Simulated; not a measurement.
# TaOF: a trial structure relaxed, part 2 of 4

Where does this trial cell of TaOF go when cell and atoms are let free?

DFT PBE, scalar-relativistic, plane waves, PAW. The steps go on from the part before.

## (4) Coarse relaxation

input.yaml reads:

```yaml
crystal:
  lattice:
    - [3.2911418, 0.0, 0.0]
    - [0.0, 3.2911418, 0.0]
    - [0.0, 0.0, 6.37259206]
  atoms:
    - { symbol: Ta, position: [0.5, 0.5, 0.0] }
    - { symbol: Ta, position: [0.5, 0.5, 0.5] }
    - { symbol: O, position: [0.0, 0.0, 0.75] }
    - { symbol: O, position: [0.0, 0.0, 0.25] }
    - { symbol: F, position: [0.5, 0.0, 0.5] }
    - { symbol: F, position: [0.0, 0.5, 0.0] }
basis:
  ecutwfc: 420
kpoints:
  mp_grid: { grid: [6, 6, 4] }
hamiltonian:
  xc: pbe
scf:
  occupations: { method: gaussian, width: 0.1 }
  lower_state_search: "off"
output:
  forces: true
  stress: true
  eigenvalues: true
relax:
  adjacent_minimum: "off"
  f_tol: 0.04
  max_steps: 70
  cell: { stress_tol: 0.4 }
```

Command:

```console
> dft run input.yaml --threads 1 --pin off --max-ram 2560MiB --backend cpu --events-out ev --progress --plain --runs-dir out
```

Log:

```text
Warning: RAYON_NUM_THREADS=1 ignored (pool sized by the plan → 1); use --threads N
Engine: dft, x86_64-unknown-linux-gnu
Pseudopotentials: kind: paw
Pseudopotential: Ta, paw, valence charge 13, recommended cutoff 420 eV (normal), Ta.paw
Pseudopotential: O, paw, valence charge 6, recommended cutoff 420 eV (normal), O.paw
Pseudopotential: F, paw, valence charge 7, recommended cutoff 420 eV (normal), F.paw
Functional definition: PBE
  parameter kappa = 0.804
  parameter beta = 0.06672455060314922
  exchange = pbe_x(kappa = kappa, mu = beta*pi^2/3)
  correlation = pbe_c(beta = beta)
Crystal: 6 atoms, lattice volume = 69.025 Å³
Basis set: ecut = 420 eV, 1373 PW (Γ), exchange–correlation on 48×48×90 points (8 copies of the dense FFT grid, shifted against one another)
Bands: 32, of which v1, the nominal top of the filled ones, is band 26 counted from 1 (25 counted from 0)
Symmetry: 16 space group operations
Space group: P42/mmc (ITA 131), of the structure as read, at distance tolerance 4.1e-5 Å
k-points: 30 of 144
Non-local potential: Ta, projectors of the file, l = 0: 3, l = 1: 2, l = 2: 2, l = 3: 1
Non-local potential: O, projectors of the file, l = 0: 2, l = 1: 2, l = 2: 1
Non-local potential: F, projectors of the file, l = 0: 2, l = 1: 2, l = 2: 1
PAW form: soft (Blöchl's): semilocal exchange-correlation on the pseudo side does not see the compensation charge
PAW one-centre angular grid: Ta, 590 points (default); XC on 64 Gauss nodes
PAW one-centre angular grid: O, 110 points (default); XC on 64 Gauss nodes
PAW one-centre angular grid: F, 110 points (default); XC on 64 Gauss nodes
Initial density: superposition of atomic densities (neutral atoms: chi_scale 0, normalization atom), corrected by the library's trained network
Initial wavefunctions: pseudopotential atomic-orbital guess
Functional: x = pbe(κ = 0.804, μ = 0.2195149727645171), c = pbe(β = 0.06672455060314922)
SCF iter   1: F=—  HF=-22600.867402 eV  |F-HF|=—  |Δ(HF+E_count)|=         —  Δρ=3.25e-2  dr2=1.06e0  ethr=1.77e-3  ⟨swp⟩=5.5  Hψ=4062  notcnv=0
preconditioner: auto → Kerker (q_TF=auto, 2.602 Å⁻¹)  [metal: Δε(μ)=0.042 eV  Ē_g=9.925 eV  σ=0.100 eV  W_gap=0.23  n_scr=16 (ndim 8)  ℏωp=25.5 eV  f_vac=0.000  D(μ)=3.55/eV (n_scr^D=38)]
SCF iter   2: F=—  HF=-22600.740017 eV  |F-HF|=—  |Δ(HF+E_count)|=   1.27e-1  Δρ=1.69e-2  dr2=3.28e-1  ethr=1.77e-3  ⟨swp⟩=1.4  Hψ=1215  notcnv=0  defer=1
SCF iter   3: F=—  HF=-22600.670658 eV  |F-HF|=—  |Δ(HF+E_count)|=   6.94e-2  Δρ=3.39e-3  dr2=1.38e-2  ethr=6.30e-4  ⟨swp⟩=2.0  Hψ=1159  notcnv=0  defer=16
SCF iter   4: F=—  HF=-22600.667744 eV  |F-HF|=—  |Δ(HF+E_count)|=   2.91e-3  Δρ=1.20e-3  dr2=6.11e-4  ethr=2.66e-5  ⟨swp⟩=2.4  Hψ=1611  notcnv=0  defer=18
SCF iter   5: F=—  HF=-22600.667797 eV  |F-HF|=—  |Δ(HF+E_count)|=   5.30e-5  Δρ=3.78e-4  dr2=6.42e-5  ethr=1.17e-6  ⟨swp⟩=2.0  Hψ=1465  notcnv=0  defer=18
SCF iter   6: F=—  HF=-22600.669502 eV  |F-HF|=—  |Δ(HF+E_count)|=   1.70e-3  Δρ=8.15e-5  dr2=3.15e-6  ethr=1.24e-7  ⟨swp⟩=2.1  Hψ=1613  notcnv=0  defer=24
SCF iter   7: F=—  HF=-22600.669504 eV  |F-HF|=—  |Δ(HF+E_count)|=   1.87e-6  Δρ=1.66e-5  dr2=1.58e-7  ethr=6.05e-9  ⟨swp⟩=2.0  Hψ=1338  notcnv=0  defer=24
SCF iter   8: F=-22600.669504 eV  HF=-22600.669504 eV  |F-HF|=2.40e-9  |Δ(HF+E_count)|=   8.83e-8  Δρ=4.33e-6  dr2=1.11e-8  ethr=1.92e-10  ⟨swp⟩=7.2  Hψ=3549  notcnv=0
SCF 1 converged in 8 iterations: F = -22600.669504 eV  dr2 = 1.11e-8
relax step   1: F+E_penalty+E_count = -22600.66950363 eV  Δ(F+E_penalty+E_count) = +0.000e0 eV  max|allowed force component| = 6.476e-17 eV/Å  Δτ_max = 0.0000 Å  P = +79.201 GPa  Ω = 69.025 Å³  (8 SCF iters, dr2 threshold 1.00e-7 eV, accepted)
Crystal: 6 atoms, lattice volume = 75.582 Å³
Basis set: ecut = 420 eV, 1465 PW (Γ), exchange–correlation on 48×48×90 points (8 copies of the dense FFT grid, shifted against one another)
Initial density: handed on by an earlier stage of this run
Initial wavefunctions: those handed on with the density
iter 1 solved again at ethr=4.10e-4 eV; its pass at ethr=3.10e-3 eV (dr2=2.13e-1 eV) is discarded
SCF iter   1: F=—  HF=-22604.431946 eV  |F-HF|=—  |Δ(HF+E_count)|=         —  Δρ=2.09e-2  dr2=2.11e-1  ethr=4.10e-4  ⟨swp⟩=1.0  Hψ=5530  notcnv=0
preconditioner: auto → Kerker (q_TF=auto, 2.563 Å⁻¹)  [metal: Δε(μ)=0.037 eV  Ē_g=8.737 eV  σ=0.100 eV  W_gap=0.20  n_scr=16 (ndim 8)  ℏωp=24.2 eV  f_vac=0.000  D(μ)=3.69/eV (n_scr^D=38)]
SCF iter   2: F=—  HF=-22604.382261 eV  |F-HF|=—  |Δ(HF+E_count)|=   4.97e-2  Δρ=9.58e-3  dr2=6.76e-2  ethr=4.07e-4  ⟨swp⟩=2.1  Hψ=1486  notcnv=0
SCF iter   3: F=—  HF=-22604.364220 eV  |F-HF|=—  |Δ(HF+E_count)|=   1.80e-2  Δρ=2.52e-3  dr2=5.76e-3  ethr=1.30e-4  ⟨swp⟩=2.8  Hψ=1723  notcnv=0
SCF iter   4: F=—  HF=-22604.363438 eV  |F-HF|=—  |Δ(HF+E_count)|=   7.82e-4  Δρ=7.02e-4  dr2=3.83e-4  ethr=1.11e-5  ⟨swp⟩=2.5  Hψ=1508  notcnv=0
SCF iter   5: F=—  HF=-22604.365362 eV  |F-HF|=—  |Δ(HF+E_count)|=   1.92e-3  Δρ=1.78e-4  dr2=2.70e-5  ethr=7.36e-7  ⟨swp⟩=2.2  Hψ=1371  notcnv=0
SCF iter   6: F=—  HF=-22604.365367 eV  |F-HF|=—  |Δ(HF+E_count)|=   5.27e-6  Δρ=4.05e-5  dr2=1.47e-6  ethr=5.19e-8  ⟨swp⟩=2.4  Hψ=1491  notcnv=0
SCF iter   7: F=-22604.365367 eV  HF=-22604.365367 eV  |F-HF|=4.05e-9  |Δ(HF+E_count)|=   2.29e-7  Δρ=1.04e-5  dr2=1.03e-7  ethr=1.15e-9  ⟨swp⟩=5.6  Hψ=3752  notcnv=0
SCF 2 converged in 7 iterations: F = -22604.365367 eV  dr2 = 1.03e-7
relax step   2: F+E_penalty+E_count = -22604.36536719 eV  Δ(F+E_penalty+E_count) = -3.696e0 eV  max|allowed force component| = 2.776e-17 eV/Å  Δτ_max = 0.0000 Å  P = +35.452 GPa  Ω = 75.582 Å³  energy of the carried Pulay correction = -2.545e-2 eV  (7 SCF iters, dr2 threshold 6.00e-7 eV, accepted)
Crystal: 6 atoms, lattice volume = 78.067 Å³
Basis set: ecut = 420 eV, 1517 PW (Γ), exchange–correlation on 48×48×90 points (8 copies of the dense FFT grid, shifted against one another)
iter 1 solved again at ethr=6.23e-4 eV; its pass at ethr=3.10e-3 eV (dr2=3.24e-1 eV) is discarded
SCF iter   1: F=—  HF=-22606.074675 eV  |F-HF|=—  |Δ(HF+E_count)|=         —  Δρ=2.16e-2  dr2=3.28e-1  ethr=6.23e-4  ⟨swp⟩=1.0  Hψ=5754  notcnv=0
preconditioner: auto → Kerker (q_TF=auto, 2.550 Å⁻¹)  [metal: Δε(μ)=0.021 eV  Ē_g=8.115 eV  σ=0.100 eV  W_gap=0.12  n_scr=20 (ndim 8)  ℏωp=23.8 eV  f_vac=0.000  D(μ)=2.56/eV (n_scr^D=16)]
SCF iter   2: F=—  HF=-22606.018963 eV  |F-HF|=—  |Δ(HF+E_count)|=   5.57e-2  Δρ=1.06e-2  dr2=1.00e-1  ethr=6.23e-4  ⟨swp⟩=1.7  Hψ=993  notcnv=0
SCF iter   3: F=—  HF=-22605.995218 eV  |F-HF|=—  |Δ(HF+E_count)|=   2.37e-2  Δρ=2.45e-3  dr2=4.09e-3  ethr=1.92e-4  ⟨swp⟩=2.3  Hψ=1337  notcnv=0  defer=2
SCF iter   4: F=—  HF=-22605.994653 eV  |F-HF|=—  |Δ(HF+E_count)|=   5.66e-4  Δρ=8.22e-4  dr2=5.38e-4  ethr=7.87e-6  ⟨swp⟩=2.2  Hψ=1483  notcnv=0  defer=3
SCF iter   5: F=—  HF=-22605.996960 eV  |F-HF|=—  |Δ(HF+E_count)|=   2.31e-3  Δρ=2.33e-4  dr2=4.72e-5  ethr=1.04e-6  ⟨swp⟩=2.3  Hψ=1420  notcnv=0  defer=3
SCF iter   6: F=—  HF=-22605.996966 eV  |F-HF|=—  |Δ(HF+E_count)|=   5.26e-6  Δρ=4.63e-5  dr2=1.58e-6  ethr=9.08e-8  ⟨swp⟩=2.4  Hψ=1535  notcnv=0  defer=3
SCF iter   7: F=-22605.996966 eV  HF=-22605.996966 eV  |F-HF|=9.59e-9  |Δ(HF+E_count)|=   1.39e-7  Δρ=9.27e-6  dr2=8.65e-8  ethr=1.15e-9  ⟨swp⟩=6.2  Hψ=4107  notcnv=0
SCF 3 converged in 7 iterations: F = -22605.996966 eV  dr2 = 8.65e-8
relax step   3: F+E_penalty+E_count = -22605.99696579 eV  Δ(F+E_penalty+E_count) = -1.632e0 eV  max|allowed force component| = 4.626e-17 eV/Å  Δτ_max = 0.0000 Å  P = +14.210 GPa  Ω = 78.067 Å³  energy of the carried Pulay correction = -3.319e-2 eV  (7 SCF iters, dr2 threshold 6.00e-7 eV, accepted)
[... 11 lines left out ...]
relax step   4: F+E_penalty+E_count = -22606.30544271 eV  Δ(F+E_penalty+E_count) = -3.085e-1 eV  max|allowed force component| = 4.163e-17 eV/Å  Δτ_max = 0.0000 Å  P = +2.415 GPa  Ω = 80.903 Å³  energy of the carried Pulay correction = -4.279e-2 eV  (6 SCF iters, dr2 threshold 6.00e-7 eV, accepted)
[... 11 lines left out ...]
relax step   5: F+E_penalty+E_count = -22606.31682002 eV  Δ(F+E_penalty+E_count) = -1.138e-2 eV  max|allowed force component| = 3.701e-17 eV/Å  Δτ_max = 0.0000 Å  P = -0.164 GPa  Ω = 81.549 Å³  energy of the carried Pulay correction = -4.488e-2 eV  (6 SCF iters, dr2 threshold 6.00e-7 eV, accepted)
[... 12 lines left out ...]
relax step   6: F+E_penalty+E_count = -22606.60000126 eV  Δ(F+E_penalty+E_count) = -2.832e-1 eV  max|allowed force component| = 5.551e-17 eV/Å  Δτ_max = 0.0000 Å  P = +4.189 GPa  Ω = 81.549 Å³  stress off target by 5.88e0 GPa  SCF on the basis re-selected at this cell (its energy is not comparable with the rows above)  (7 SCF iters)
[... 12 lines left out ...]
relax step   7: F+E_penalty+E_count = -22606.62537861 eV  Δ(F+E_penalty+E_count) = -2.538e-2 eV  max|allowed force component| = 1.850e-16 eV/Å  Δτ_max = 0.0000 Å  P = +0.367 GPa  Ω = 83.234 Å³  energy of the carried Pulay correction = -6.501e-3 eV  (6 SCF iters, dr2 threshold 6.00e-7 eV, accepted)
[... 13 lines left out ...]
relax step   8: F+E_penalty+E_count = -22606.62538044 eV  Δ(F+E_penalty+E_count) = -1.824e-6 eV  max|allowed force component| = 8.674e-19 eV/Å  Δτ_max = 0.0000 Å  P = +0.020 GPa  Ω = 83.357 Å³  energy of the carried Pulay correction = -6.967e-3 eV  (6 SCF iters, dr2 threshold 6.00e-7 eV, accepted)
Basis set: ecut = 420 eV, 1611 PW (Γ), exchange–correlation on 54×54×80 points (8 copies of the dense FFT grid, shifted against one another)
iter 1 solved again at ethr=5.13e-8 eV; its pass at ethr=3.10e-3 eV (dr2=2.67e-5 eV) is discarded
SCF iter   1: F=—  HF=-22606.631675 eV  |F-HF|=—  |Δ(HF+E_count)|=         —  Δρ=3.07e-4  dr2=8.49e-6  ethr=5.13e-8  ⟨swp⟩=3.3  Hψ=6336  notcnv=0
preconditioner: auto → Kerker (q_TF=auto, 2.522 Å⁻¹)  [metal: Δε(μ)=0.049 eV  Ē_g=7.496 eV  σ=0.100 eV  W_gap=0.27  n_scr=20 (ndim 8)  ℏωp=23.0 eV  f_vac=0.000  D(μ)=2.65/eV (n_scr^D=20)]
SCF iter   2: F=—  HF=-22606.632914 eV  |F-HF|=—  |Δ(HF+E_count)|=   1.24e-3  Δρ=1.47e-4  dr2=1.38e-6  ethr=1.63e-8  ⟨swp⟩=2.0  Hψ=1744  notcnv=0
SCF iter   3: F=—  HF=-22606.632987 eV  |F-HF|=—  |Δ(HF+E_count)|=   7.28e-5  Δρ=2.80e-5  dr2=9.82e-8  ethr=2.65e-9  ⟨swp⟩=2.0  Hψ=1412  notcnv=0
iter 4 did not close the SCF: its close was put off for the readings that it lacked (scf_convergence_deferred on its scf_iter line)
SCF iter   4: F=-22606.632989 eV  HF=-22606.632989 eV  |F-HF|=1.04e-9  |Δ(HF+E_count)|=   2.03e-6  Δρ=2.19e-6  dr2=3.44e-9  ethr=1.89e-10  ⟨swp⟩=2.0  Hψ=1339  notcnv=0
iter 5 did not close the SCF: its close was put off for the readings that it lacked (scf_convergence_deferred on its scf_iter line)
SCF iter   5: F=-22606.632989 eV  HF=-22606.632989 eV  |F-HF|=5.82e-11  |Δ(HF+E_count)|=  5.64e-10  Δρ=8.13e-7  dr2=8.20e-10  ethr=6.62e-12  ⟨swp⟩=2.3  Hψ=1444  notcnv=0
SCF iter   6: F=-22606.632989 eV  HF=-22606.632989 eV  |F-HF|=1.82e-11  |Δ(HF+E_count)|=  3.49e-10  Δρ=1.35e-7  dr2=1.32e-11  ethr=1.58e-12  ⟨swp⟩=2.1  Hψ=2945  notcnv=0
SCF 9 converged in 6 iterations: F = -22606.632989 eV  dr2 = 1.32e-11
relax step   9: F+E_penalty+E_count = -22606.63298898 eV  Δ(F+E_penalty+E_count) = -7.609e-3 eV  max|allowed force component| = 2.695e-30 eV/Å  Δτ_max = 0.0000 Å  P = +0.067 GPa  Ω = 83.357 Å³  stress off target by 1.10e-1 GPa  SCF on the basis re-selected at this cell (its energy is not comparable with the rows above)  (6 SCF iters)
basis re-selected at this cell: Δ(F+E_penalty+E_count) = -7.609e-3 eV, ΔP = +0.048 GPa vs the last step (what re-selecting the basis moved, of the pressure what is left beyond the Pulay correction that the steps carried, after the strain that the cell walked since its last selection, with what the two solves' SCF thresholds leave and, on support functions, any second-order correction that the steps lacked; it is no measure of the basis error at this ecutwfc). The dense FFT grid was sized anew with the basis: this SCF ran on 27×27×40 points, the steps before it on 25×25×40, so part of this shift can come from that change (see relax.cell in the input reference). This SCF's stress stands 1.10e-1 GPa from its target on what of the cell is left free (relax.cell.stress_tol is 4.00e-1 GPa) and its largest allowed force component is 2.70e-30 eV/Å (relax.f_tol is 4.00e-2 eV/Å): within both
SCF converged after 6 iterations
Free energy (F): -22606.632989 eV
Harris-Foulkes:  -22606.632989 eV  (|F-HF|=1.82e-11)
Internal energy: -22606.619751 eV  (E = F + TS)
E sigma→0 (E₀):  -22606.626370 eV
Entropy (-TS):   -0.013238 eV (-2.206 meV/atom)
Fermi energy:    10.421334 eV
--- Per-component energies (eV) ---
  E_band       = -482.903368
  E_kinetic    = 1475.372360
  E_local      = -3392.111850  (includes V_loc(G=0)·N_el)
  E_nonlocal   = 272.053939
  E_hartree    = 1187.032203
  E_xc         = -733.768237
  E_vxc        = -787.246443  (∫ρ·V_xc dr)
  E_paw        = -17507.337435  (= ΣΔE_a)
  E_vpaw       = -425.045060  (= ΣTr[D̂ρ^β])
  E_aug_tail   = 0.009185  (compensation charges beyond the density's cutoff)
  E_ewald      = -3907.869916
  E_smearing   = -0.013238  (= −TS)
  E_closure    = -0.000000  (closes the sum)
  Σ components = -22606.632989   (vs F -22606.632989, Δ=0.00e0)
--- Forces (eV/Å), atoms counted from 1 ---
  atom   1  Ta     0.00000000     0.00000000     0.00000000
  atom   2  Ta     0.00000000     0.00000000     0.00000000
  atom   3  O      0.00000000     0.00000000     0.00000000
  atom   4  O      0.00000000     0.00000000     0.00000000
  atom   5  F      0.00000000    -0.00000000     0.00000000
  atom   6  F      0.00000000     0.00000000     0.00000000
  max |Σ_I F_I| component: 3.16e-30 eV/Å
--- Stress (GPa, compression-positive) ---
        0.109590       0.000000       0.000000
        0.000000       0.109590       0.000000
        0.000000       0.000000      -0.017354
  P = ⅓ Tr σ = 0.0673 GPa (0.673 kbar)
--- Band table (eV; the first three rows and the last of 30) ---
  k-point 0: bands = ["-59.4039", "-59.3752", "-26.4160", "-26.4160", "-25.8000", "-25.8000", "-25.6499", "-25.1307", "-16.9738", "-16.9292", "-6.2118", "-6.0551", "2.4677", "2.4677", "2.7068", "2.7068", "2.7435", "2.9104", "6.5646", "6.7214", "7.6613", "7.6613", "8.7703", "8.7703", "9.1020", "9.8244", "10.5432", "10.6320", "10.8758", "10.8758", "11.1073", "12.4541"]
  k-point 1: bands = ["-59.3998", "-59.3795", "-26.4156", "-26.4156", "-25.8006", "-25.8006", "-25.5763", "-25.2093", "-16.9671", "-16.9356", "-6.1901", "-6.0794", "2.4803", "2.4803", "2.6899", "2.6899", "2.7520", "2.8725", "6.8100", "7.2790", "7.8227", "7.8227", "8.6357", "8.6513", "8.6513", "10.1730", "10.5463", "10.6975", "11.0017", "11.0017", "11.0332", "12.0681"]
  k-point 2: bands = ["-59.3896", "-59.3896", "-26.4150", "-26.4150", "-25.8011", "-25.8011", "-25.3954", "-25.3954", "-16.9512", "-16.9512", "-6.1361", "-6.1361", "2.4956", "2.4956", "2.6709", "2.6709", "2.7987", "2.7987", "7.4140", "7.4140", "8.0738", "8.0738", "8.4464", "8.4464", "9.4775", "9.4775", "10.4851", "10.4851", "10.8612", "10.8612", "11.2638", "11.2638"]
  k-point 29: bands = ["-59.3864", "-59.3864", "-26.8535", "-26.8535", "-25.8304", "-25.8304", "-25.3818", "-25.3818", "-15.2444", "-15.2444", "-6.1332", "-6.1332", "-1.2252", "-1.2252", "1.6260", "1.6260", "1.9750", "1.9750", "7.2964", "7.2964", "8.1820", "8.1820", "9.2002", "9.2002", "9.6616", "9.6616", "11.6208", "11.6208", "12.4453", "12.4453", "12.7092", "12.7092"]
--- Relaxed structure (7 steps of the walk, 7 accepted, 2 SCFs on fresh bases) ---
  F+E_penalty+E_count = -22606.63298898 eV   max|allowed force component| = 2.695e-30 eV/Å   (the final SCF, on the basis selected at the relaxed cell)
  cell:  # Å, volume = 83.3566 Å³
    - [3.749286359797793, 1.9701267259410027e-33, 0.0]
    - [1.9701267259410027e-33, 3.749286359797793, 0.0]
    - [0.0, 0.0, 5.92983586299172]
  atoms:
    - { symbol: Ta, position: [0.5, 0.5, 6.296266908393225e-36] }
    - { symbol: Ta, position: [0.5, 0.5, 0.5] }
    - { symbol: O, position: [5.089708146819353e-34, -1.4328674231960463e-34, 0.75] }
    - { symbol: O, position: [5.032561081283749e-34, -1.4100085969818048e-34, 0.25] }
    - { symbol: F, position: [0.5, 5.009892745287962e-35, 0.5] }
    - { symbol: F, position: [-6.620868522736638e-34, 0.5, 6.296266908393225e-36] }
```

It took 21 s on 1 thread of Intel Xeon 6975P-C (Granite Rapids), shared host; peak memory 0.43 GiB.

The steps of the relaxation:

```
step  energy from step 1 (eV/cell)  largest force component (eV/Å)  pressure (GPa)  volume (Å³)
   1                        0.0000                          0.0000           79.20        69.03
   2                       -3.6959                          0.0000           35.45        75.58
   3                       -5.3275                          0.0000           14.21        78.07
   4                       -5.6359                          0.0000            2.42        80.90
   5                       -5.6473                          0.0000           -0.16        81.55
   6                       -5.9305                          0.0000            4.19        81.55
   7                       -5.9559                          0.0000            0.37        83.23
   8                       -5.9559                          0.0000            0.02        83.36
   9                       -5.9635                          0.0000            0.07        83.36
```

Step 1 is the start. Steps 6, 9 each repeat the geometry before them on a plane-wave basis chosen anew, so the energy can jump there without any move.

|  | before | after | change |
| --- | --- | --- | --- |
| a (Å) | 3.291 | 3.749 | +13.9 % |
| b (Å) | 3.291 | 3.749 | +13.9 % |
| c (Å) | 6.373 | 5.930 | -6.9 % |
| volume (Å³/atom) | 11.50 | 13.89 | +20.8 % |
| shortest distance (Å) | 1.646 | 1.875 | +13.9 % |
| space group (0.01 Å) | P4_2/mmc | P4_2/mmc | same |

Forces and stress were held to the start's 16 operations: a distortion of lower symmetry was not tested.

## (5) Spin check on a coarse mesh

input.yaml reads:

```yaml
crystal:
  lattice:
    - [3.7492863598, 0.0, 0.0]
    - [0.0, 3.7492863598, 0.0]
    - [0.0, 0.0, 5.929835863]
  atoms:
    - { symbol: Ta, position: [0.5, 0.5, 0.0], spin: 1.0 }
    - { symbol: Ta, position: [0.5, 0.5, 0.5], spin: 1.0 }
    - { symbol: O, position: [0.0, 0.0, 0.75] }
    - { symbol: O, position: [0.0, 0.0, 0.25] }
    - { symbol: F, position: [0.5, 0.0, 0.5] }
    - { symbol: F, position: [0.0, 0.5, 0.0] }
basis:
  ecutwfc: 420
kpoints:
  mp_grid: { grid: [4, 4, 4] }
hamiltonian:
  xc: pbe
scf:
  occupations: { method: gaussian, width: 0.1 }
  lower_state_search: "off"
output:
  forces: true
  stress: true
  eigenvalues: true
  populations: true
magnetization:
  spin_polarized: true
```

Command:

```console
> dft run input.yaml --threads 1 --pin off --max-ram 2560MiB --backend cpu --events-out ev --progress --plain --runs-dir out
```

Log, cut to the lines that bear on the results:

```text
[...]
SCF converged after 18 iterations
Magnetization: -0.0000 μB (26.0000 up, 26.0000 down)
Absolute magnetization: 0.0000 μB (∫|ρ↑−ρ↓|, with the PAW one-centre terms)
Spin contamination: 0.0000 ħ² per cell (⟨S²⟩ above its minimum at these occupations)
[...]
        0.000000      -0.025295       0.000000
        0.000000       0.000000       0.660249
  P = ⅓ Tr σ = 0.2032 GPa (2.032 kbar)
--- Band table (eV; the first three rows and the last of 36) ---
[...]
--- Löwdin populations: 6 sites ---
  site symbol       q [e]    m [muB]
     0     Ta     11.9445    -0.0000
     1     Ta     11.9445    -0.0000
     2      O      6.6968    -0.0000
     3      O      6.6968    -0.0000
     4      F      7.2294     0.0000
     5      F      7.2294     0.0000
  spilling = 0.004974 (of n_electrons = 52.000000)
```

It took 5.5 s on 1 thread of Intel Xeon 6975P-C (Granite Rapids), shared host; peak memory 0.44 GiB.

Site by site:

```tsv
atom	Löwdin electrons
Ta1	11.94
Ta2	11.94
O3	6.70
O4	6.70
F5	7.23
F6	7.23
```

The Löwdin counts miss 0.26 of the 52 electrons, which the atomic orbitals do not span, so they are no charges.

The same cell is solved with trial moments on Ta. The largest site moment that stays is 0.00 μB and the cell's total 0.00 μB. The workflow keeps spin only above 0.25 μB on a site, so the next run goes without spin.

(Continued in part 3 of 4.)
